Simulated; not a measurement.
# Cl on a two-dimensional sheet of ZnSe of the honeycomb type: a line through an energy map

One line of a two-coordinate grid on Cl on a two-dimensional sheet of ZnSe of the honeycomb type (2 atoms of substrate and one adsorbate in a 1 × 1 cell): position of Cl3 along the second surface vector, from above Zn1 is varied, at position of Cl3 along the first surface vector, from above Zn1 = 0.000.

Computed with an electronic-structure code (DFT PBE+D3(BJ), scalar-relativistic, plane waves, PAW, unless a step's input says otherwise).

8 further runs of the same task are left out: 8 set aside as unsound or not needed.

## Step 1: The starting structure

Symmetry: P3m1, No. 156, trigonal system. Conventional cell: a = 4.065 Å, b = 4.065 Å, c = 17.556 Å, α = 90.00°, β = 90.00°, γ = 120.00°. Around Zn (site symmetry 3m) lie 3 Se at 2.36 Å and 1 Cl at 3.30 Å. Se (site symmetry 3m) has 3 Zn at 2.36 Å as nearest neighbours. Around Cl (site symmetry 3m) lie 1 Zn at 3.30 Å.

Coordinates:

```cif
data_structure
_symmetry_space_group_name_H-M 'P 1'
_symmetry_Int_Tables_number 1
_cell_length_a 4.0654
_cell_length_b 4.0654
_cell_length_c 17.5562
_cell_angle_alpha 90.000
_cell_angle_beta 90.000
_cell_angle_gamma 120.000
_cell_volume 251.29
loop_
_atom_site_label
_atom_site_type_symbol
_atom_site_fract_x
_atom_site_fract_y
_atom_site_fract_z
_atom_site_occupancy
Zn1 Zn 0.33333 0.66667 0.24243 1
Se1 Se 0.66667 0.33333 0.22784 1
Cl1 Cl 0.33333 0.66667 0.43040 1
```

This is the geometry of the first run shown, built on a cell relaxed beforehand with the same method.

## Step 2: Plan of the line

Atoms count from 1 in the order of the input.

Cl is moved over the surface cell at a fixed height above a rigid substrate; the origin of the map has the adsorbate above Zn1; the height is held at 3.30 Å.

- position of Cl3 along the first surface vector, from above Zn1: 9 values from 0.000 to 0.889, periodic
- position of Cl3 along the second surface vector, from above Zn1: 9 values from 0.000 to 0.889, periodic

Nothing else is relaxed. Points are written as (first, second).

The two vectors of the plane (Å): (4.065, 0.000, 0.000); (-2.033, 3.521, 0.000).

## Step 3: The run at (0/9, 0/9) of the map's two axes

A dipole layer in the vacuum cancels the field that periodic copies would set up if the slab's two faces differ.

input.yaml

```yaml
crystal:
  lattice:
    - [4.0653987105, 0.0, 0.0]
    - [-2.0326993553, 3.5207385598, 0.0]
    - [0.0, 0.0, 17.5562478029]
  atoms:
    - { symbol: Zn, position: [0.3333333333, 0.6666666667, 0.2424349355] }
    - { symbol: Se, position: [0.6666666667, 0.3333333333, 0.2278391172] }
    - { symbol: Cl, position: [0.3333333333, 0.6666666667, 0.4304022071], spin: 1.0 }
basis:
  ecutwfc: 420
kpoints:
  mp_grid: { grid: [9, 9, 1] }
hamiltonian:
  xc: pbe
  pseudopotentials: { kind: paw, paw: { folder: soft_1 } }
  dispersion: d3bj
scf:
  occupations: { method: gaussian, width: 0.05 }
output:
  forces: true
  eigenvalues: true
  populations: true
magnetization:
  spin_polarized: true
efield:
  axis: 3
  dipole_correction: true
  ramp_width: 0.04
```

The run is started by

```console
dft run input.yaml --threads 1 --pin off --max-ram 3072MiB --backend cpu --events-out ev --progress --plain --runs-dir out
```

Output, shortened:

```text
Warning: RAYON_NUM_THREADS=1 ignored (pool sized by the plan → 1); use --threads N
[...]
Pseudopotentials: kind: paw
Pseudopotential: Zn, paw, valence charge 12, recommended cutoff 420 eV (normal), <dir>
Pseudopotential: Se, paw, valence charge 16, recommended cutoff 420 eV (normal), <dir>
Pseudopotential: Cl, paw, valence charge 7, recommended cutoff 420 eV (normal), <dir>
Functional definition: PBE
[...]
Crystal: 3 atoms, lattice volume = 251.286 Å³
Basis set: ecut = 420 eV, 4907 PW (Γ), exchange–correlation on 60×60×240 points (8 copies of the dense FFT grid, shifted against one another)
Bands: 22, of which v1, the nominal top of the filled ones, is band 18 counted from 1 (17 counted from 0)
Symmetry: 6 space group operations
k-points: 12 of 81 (time reversal used)
[...]
Starting moments: Σ|m| = 1 μB on 1 of 3 sites
[...]
SCF iter   1: F=—  HF=-9869.132552 eV  |F-HF|=—  |Δ(HF+E_count)|=         —  Δρ=2.27e-2 (↑1.06e-2 ↓2.27e-2)  dr2=1.21e1  dr2_m=2.39e-1  M=0.093 μB ∫|m|=0.171 μB  β_m=0.30  ethr=3.10e-3  p=0.000 e·Å  D=1.83e-6 V/Å  ΔV_dip=-0.00 eV  dr2_dipole=3.52e0  V_vac-E_F(+/−)=7.07/7.07 eV  ⟨swp⟩=7.5  [...]
spin=Collinear: LDOS preconditioning applied to the charge; magnetization (m = ρ↑ − ρ↓) channel mixes plain (no charge-response kernel on spin).
[...]
at 1 of the mixer's solves, the last at iteration 20, it left a direction of its history that read negative out of its fit and stepped the other way along it
SCF converged after 31 iterations
Magnetization: 1.0000 μB (18.0000 up, 17.0000 down)
Absolute magnetization: 1.0262 μB (∫|ρ↑−ρ↓|, with the PAW one-centre terms)
Spin contamination: 0.0016 ħ² per cell (⟨S²⟩ above its minimum at these occupations)
Per-site moments (μB) at R_I (Å): [(0.00386946376248959, 0.9739559587234), (0.10059881801406852, 0.9739559587234), (0.7549043708397506, 1.3612499996059007)]
Free energy (F): -9867.993725 eV
[...]
E sigma→0 (E₀):  -9867.990406 eV
Entropy (-TS):   -0.006637 eV (-2.212 meV/atom)
Fermi energy:    -3.969990 eV
Dipole field:    D = -0.129518 V/Å  (p = -0.179861 e·Å, saw-weighted, corrected)
Work function:   Φ+ = 8.2401 eV   Φ− = 5.9663 eV
Levels:          The Fermi level and band energies are counted from a zero that moves with the ramp; work functions are not
[...]
--- Forces (eV/Å), atoms counted from 1 ---
  atom   1  Zn    -0.00000000    -0.00000000     0.58439957
  atom   2  Se     0.00000000     0.00000000    -0.13573064
  atom   3  Cl    -0.00000000     0.00000000    -0.44856668
[...]
--- Band table (eV; the first three rows and the last of 24) ---
[... band rows left out ...]
[...]
--- Löwdin populations: 3 sites ---
  site symbol       q [e]    m [muB]
     0     Zn     10.7162    -0.0023
     1     Se     16.9455     0.2099
     2     Cl      7.1614     0.7996
  spilling = 0.005056 (of n_electrons = 35.000000)
```

Run time: 30 s. Hardware: 1 thread of Arm Neoverse V2, shared host; peak memory 0.47 GiB.

Read from this run: work function 8.24 eV (top face), 5.97 eV (bottom face); dipole along +c -0.180 e·Å per cell.

## Step 4: Point (0/9, 2/9) of the map's two axes

Changes to input.yaml since step 3:

```diff
@@ -8,3 +8,3 @@
     - { symbol: Se, position: [0.6666666667, 0.3333333333, 0.2278391172] }
-    - { symbol: Cl, position: [0.3333333333, 0.6666666667, 0.4304022071], spin: 1.0 }
+    - { symbol: Cl, position: [0.3333333333, 0.8888888889, 0.4304022071], spin: 1.0 }
 basis:
```

The run is started by

```console
dft run input.yaml --threads 1 --pin off --max-ram 3072MiB --backend cpu --events-out ev --progress --plain --runs-dir out
```

Output, shortened:

```text
Warning: RAYON_NUM_THREADS=1 ignored (pool sized by the plan → 1); use --threads N
[...]
[... 5 set-up lines as earlier in the session ...]
[...]
Crystal: 3 atoms, lattice volume = 251.286 Å³
Basis set: ecut = 420 eV, 4907 PW (Γ), exchange–correlation on 60×60×240 points (8 copies of the dense FFT grid, shifted against one another)
Bands: 22, of which v1, the nominal top of the filled ones, is band 18 counted from 1 (17 counted from 0)
Symmetry: 1 space group operations
k-points: 41 of 81 (time reversal used)
[...]
Starting moments: Σ|m| = 1 μB on 1 of 3 sites
[...]
Per-site moments (μB) at R_I (Å): [(0.0033133251455905667, 0.9739559586216089), (0.09472512838345727, 0.9739559586216089), (0.7772163995168097, 1.4113391481508406)]
Free energy (F): -9867.966766 eV
[...]
E sigma→0 (E₀):  -9867.964730 eV
Entropy (-TS):   -0.004072 eV (-1.357 meV/atom)
Fermi energy:    -3.916879 eV
Dipole field:    D = -0.130668 V/Å  (p = -0.181458 e·Å, saw-weighted, corrected)
Work function:   Φ+ = 8.1936 eV   Φ− = 5.8995 eV
Levels:          The Fermi level and band energies are counted from a zero that moves with the ramp; work functions are not
[...]
--- Forces (eV/Å), atoms counted from 1 ---
  atom   1  Zn    -0.03237919     0.02744276     0.48121314
  atom   2  Se    -0.01364819     0.01077212    -0.07284176
  atom   3  Cl     0.04602978    -0.03820623    -0.40828841
[...]
--- Band table (eV; the first three rows and the last of 82) ---
[... band rows left out ...]
[...]
--- Löwdin populations: 3 sites ---
  site symbol       q [e]    m [muB]
     0     Zn     10.7168    -0.0023
     1     Se     16.9522     0.1949
     2     Cl      7.1561     0.8135
  spilling = 0.004998 (of n_electrons = 35.000000)
```

Wall time 94 s (1 thread of Arm Neoverse V2, shared host); peak memory 0.66 GiB.

This gives work function 8.19 eV (top face), 5.90 eV (bottom face); dipole along +c -0.181 e·Å per cell.

## Step 5: Point (0/9, 4/9) of the map's two axes

Changes to input.yaml since step 4:

```diff
@@ -8,3 +8,3 @@
     - { symbol: Se, position: [0.6666666667, 0.3333333333, 0.2278391172] }
-    - { symbol: Cl, position: [0.3333333333, 0.8888888889, 0.4304022071], spin: 1.0 }
+    - { symbol: Cl, position: [0.3333333333, 1.1111111111, 0.4304022071], spin: 1.0 }
 basis:
```

The run is started by

```console
dft run input.yaml --threads 1 --pin off --max-ram 3072MiB --backend cpu --events-out ev --progress --plain --runs-dir out
```

Output, shortened:

```text
Warning: RAYON_NUM_THREADS=1 ignored (pool sized by the plan → 1); use --threads N
[...]
[... 5 set-up lines as earlier in the session ...]
[...]
Crystal: 3 atoms, lattice volume = 251.286 Å³
Basis set: ecut = 420 eV, 4907 PW (Γ), exchange–correlation on 60×60×240 points (8 copies of the dense FFT grid, shifted against one another)
Bands: 22, of which v1, the nominal top of the filled ones, is band 18 counted from 1 (17 counted from 0)
[... 1 set-up line as earlier in the session ...]
k-points: 41 of 81 (time reversal used)
[...]
Starting moments: Σ|m| = 1 μB on 1 of 3 sites
[...]
Per-site moments (μB) at R_I (Å): [(0.002943513446886593, 0.9739559586216089), (0.08772281398907303, 0.9739559586216089), (0.8099390028230165, 1.5475732334552916)]
Free energy (F): -9867.923893 eV
[...]
E sigma→0 (E₀):  -9867.921586 eV
Entropy (-TS):   -0.004613 eV (-1.538 meV/atom)
Fermi energy:    -3.797705 eV
Dipole field:    D = -0.135298 V/Å  (p = -0.187887 e·Å, saw-weighted, corrected)
Work function:   Φ+ = 8.1148 eV   Φ− = 5.7394 eV
Levels:          The Fermi level and band energies are counted from a zero that moves with the ramp; work functions are not
[...]
--- Forces (eV/Å), atoms counted from 1 ---
  atom   1  Zn    -0.01771916     0.01056524     0.34225907
  atom   2  Se    -0.01598393    -0.00654134    -0.00631138
  atom   3  Cl     0.03370858    -0.00401941    -0.33586837
[...]
--- Band table (eV; the first three rows and the last of 82) ---
[... band rows left out ...]
[...]
--- Löwdin populations: 3 sites ---
  site symbol       q [e]    m [muB]
     0     Zn     10.7169    -0.0022
     1     Se     16.9590     0.1769
     2     Cl      7.1517     0.8296
  spilling = 0.004925 (of n_electrons = 35.000000)
```

Wall time 1.7 min (1 thread of Arm Neoverse V2, shared host); peak memory 0.67 GiB.

From the log: work function 8.11 eV (top face), 5.74 eV (bottom face); dipole along +c -0.188 e·Å per cell.

## Step 6: The run at (0/9, 6/9) of the map's two axes

Changes to input.yaml since step 5:

```diff
@@ -8,3 +8,3 @@
     - { symbol: Se, position: [0.6666666667, 0.3333333333, 0.2278391172] }
-    - { symbol: Cl, position: [0.3333333333, 1.1111111111, 0.4304022071], spin: 1.0 }
+    - { symbol: Cl, position: [0.3333333333, 1.3333333333, 0.4304022071], spin: 1.0 }
 basis:
```

The run is started by

```console
dft run input.yaml --threads 1 --pin off --max-ram 3072MiB --backend cpu --events-out ev --progress --plain --runs-dir out
```

Output, shortened:

```text
Warning: RAYON_NUM_THREADS=1 ignored (pool sized by the plan → 1); use --threads N
[...]
[... 5 set-up lines as earlier in the session ...]
[...]
Crystal: 3 atoms, lattice volume = 251.286 Å³
Basis set: ecut = 420 eV, 4907 PW (Γ), exchange–correlation on 60×60×240 points (8 copies of the dense FFT grid, shifted against one another)
Bands: 22, of which v1, the nominal top of the filled ones, is band 18 counted from 1 (17 counted from 0)
[... 1 set-up line as earlier in the session ...]
k-points: 41 of 81 (time reversal used)
[...]
Starting moments: Σ|m| = 1 μB on 1 of 3 sites
[...]
Per-site moments (μB) at R_I (Å): [(0.0030875348816259878, 0.9739559586216089), (0.09030253676553511, 0.9739559586216089), (0.7955013342964856, 1.4715549525538345)]
Free energy (F): -9867.941019 eV
[...]
E sigma→0 (E₀):  -9867.938957 eV
Entropy (-TS):   -0.004125 eV (-1.375 meV/atom)
Fermi energy:    -3.852219 eV
Dipole field:    D = -0.133077 V/Å  (p = -0.184804 e·Å, saw-weighted, corrected)
Work function:   Φ+ = 8.1502 eV   Φ− = 5.8139 eV
Levels:          The Fermi level and band energies are counted from a zero that moves with the ramp; work functions are not
[...]
--- Forces (eV/Å), atoms counted from 1 ---
  atom   1  Zn     0.00660223    -0.04198499     0.39627625
  atom   2  Se    -0.00319660    -0.01650608    -0.03203487
  atom   3  Cl    -0.00340102     0.05848521    -0.36415948
[...]
--- Band table (eV; the first three rows and the last of 82) ---
[... band rows left out ...]
[...]
--- Löwdin populations: 3 sites ---
  site symbol       q [e]    m [muB]
     0     Zn     10.7170    -0.0022
     1     Se     16.9565     0.1838
     2     Cl      7.1531     0.8235
  spilling = 0.004954 (of n_electrons = 35.000000)
```

It took 82 s on 1 thread of Arm Neoverse V2, shared host; peak memory 0.66 GiB.

From the log: work function 8.15 eV (top face), 5.81 eV (bottom face); dipole along +c -0.185 e·Å per cell.

## Step 7: Grid point (0/9, 8/9) of the map's two axes

Changes to input.yaml since step 6:

```diff
@@ -8,3 +8,3 @@
     - { symbol: Se, position: [0.6666666667, 0.3333333333, 0.2278391172] }
-    - { symbol: Cl, position: [0.3333333333, 1.3333333333, 0.4304022071], spin: 1.0 }
+    - { symbol: Cl, position: [0.3333333333, 1.5555555556, 0.4304022071], spin: 1.0 }
 basis:
```

The run is started by

```console
dft run input.yaml --threads 1 --pin off --max-ram 3072MiB --backend cpu --events-out ev --progress --plain --runs-dir out
```

Output, shortened:

```text
Warning: RAYON_NUM_THREADS=1 ignored (pool sized by the plan → 1); use --threads N
[...]
[... 5 set-up lines as earlier in the session ...]
[...]
Crystal: 3 atoms, lattice volume = 251.286 Å³
Basis set: ecut = 420 eV, 4907 PW (Γ), exchange–correlation on 60×60×240 points (8 copies of the dense FFT grid, shifted against one another)
Bands: 22, of which v1, the nominal top of the filled ones, is band 18 counted from 1 (17 counted from 0)
[... 1 set-up line as earlier in the session ...]
k-points: 41 of 81 (time reversal used)
[...]
Starting moments: Σ|m| = 1 μB on 1 of 3 sites
[...]
Per-site moments (μB) at R_I (Å): [(0.003662029317575295, 0.9739559586216089), (0.09886670591322945, 0.9739559586216089), (0.7614990321963848, 1.3739434918678728)]
Free energy (F): -9867.987173 eV
[...]
E sigma→0 (E₀):  -9867.984633 eV
Entropy (-TS):   -0.005081 eV (-1.694 meV/atom)
Fermi energy:    -3.955269 eV
Dipole field:    D = -0.129472 V/Å  (p = -0.179797 e·Å, saw-weighted, corrected)
Work function:   Φ+ = 8.2228 eV   Φ− = 5.9497 eV
Levels:          The Fermi level and band energies are counted from a zero that moves with the ramp; work functions are not
[...]
--- Forces (eV/Å), atoms counted from 1 ---
  atom   1  Zn     0.00538480    -0.02218924     0.55575383
  atom   2  Se     0.00199983    -0.00890599    -0.11400869
  atom   3  Cl    -0.00738348     0.03109380    -0.44166006
[...]
--- Band table (eV; the first three rows and the last of 82) ---
[... band rows left out ...]
[...]
--- Löwdin populations: 3 sites ---
  site symbol       q [e]    m [muB]
     0     Zn     10.7164    -0.0023
     1     Se     16.9477     0.2053
     2     Cl      7.1596     0.8039
  spilling = 0.005038 (of n_electrons = 35.000000)
```

Run time: 85 s. Hardware: 1 thread of Arm Neoverse V2, shared host; peak memory 0.68 GiB.

This gives work function 8.22 eV (top face), 5.95 eV (bottom face); dipole along +c -0.180 e·Å per cell.

## Step 8: The line in numbers

```
position of Cl3 along the second surface vector, from above Zn1  step  energy (meV)  slope (meV per unit fraction)  work function of the top face (eV)  dipole moment (e·Å)
                                                          0.000     3             0                              0                               8.240               −0.180
                                                          0.111     –             7                            124                               8.223               −0.180
                                                          0.222     4            27                            228                               8.194               −0.181
                                                          0.333     –            53                            213                               8.150               −0.185
                                                          0.444     5            70                             83                               8.115               −0.188
                                                          0.556     –            70                            −83                               8.115               −0.188
                                                          0.667     6            53                           −213                               8.150               −0.185
                                                          0.778     –            27                           −228                               8.194               −0.181
                                                          0.889     7             7                           −124                               8.223               −0.180
```

Energies count from the lowest point of the line. Rows without a step come from runs not printed here or follow by symmetry. Slopes come from the forces (and the stress, where the cell changes), not from differences of energies.

Along the line the energy is lowest at 0.000. The highest point computed, at 0.444, lies 70 meV above the lowest. This is one cut through a surface in two coordinates; it holds the lowest point sampled, which need not be a minimum. The host is rigid and the atom is kept to this plane, so wells and barriers of the map are not those of diffusion.
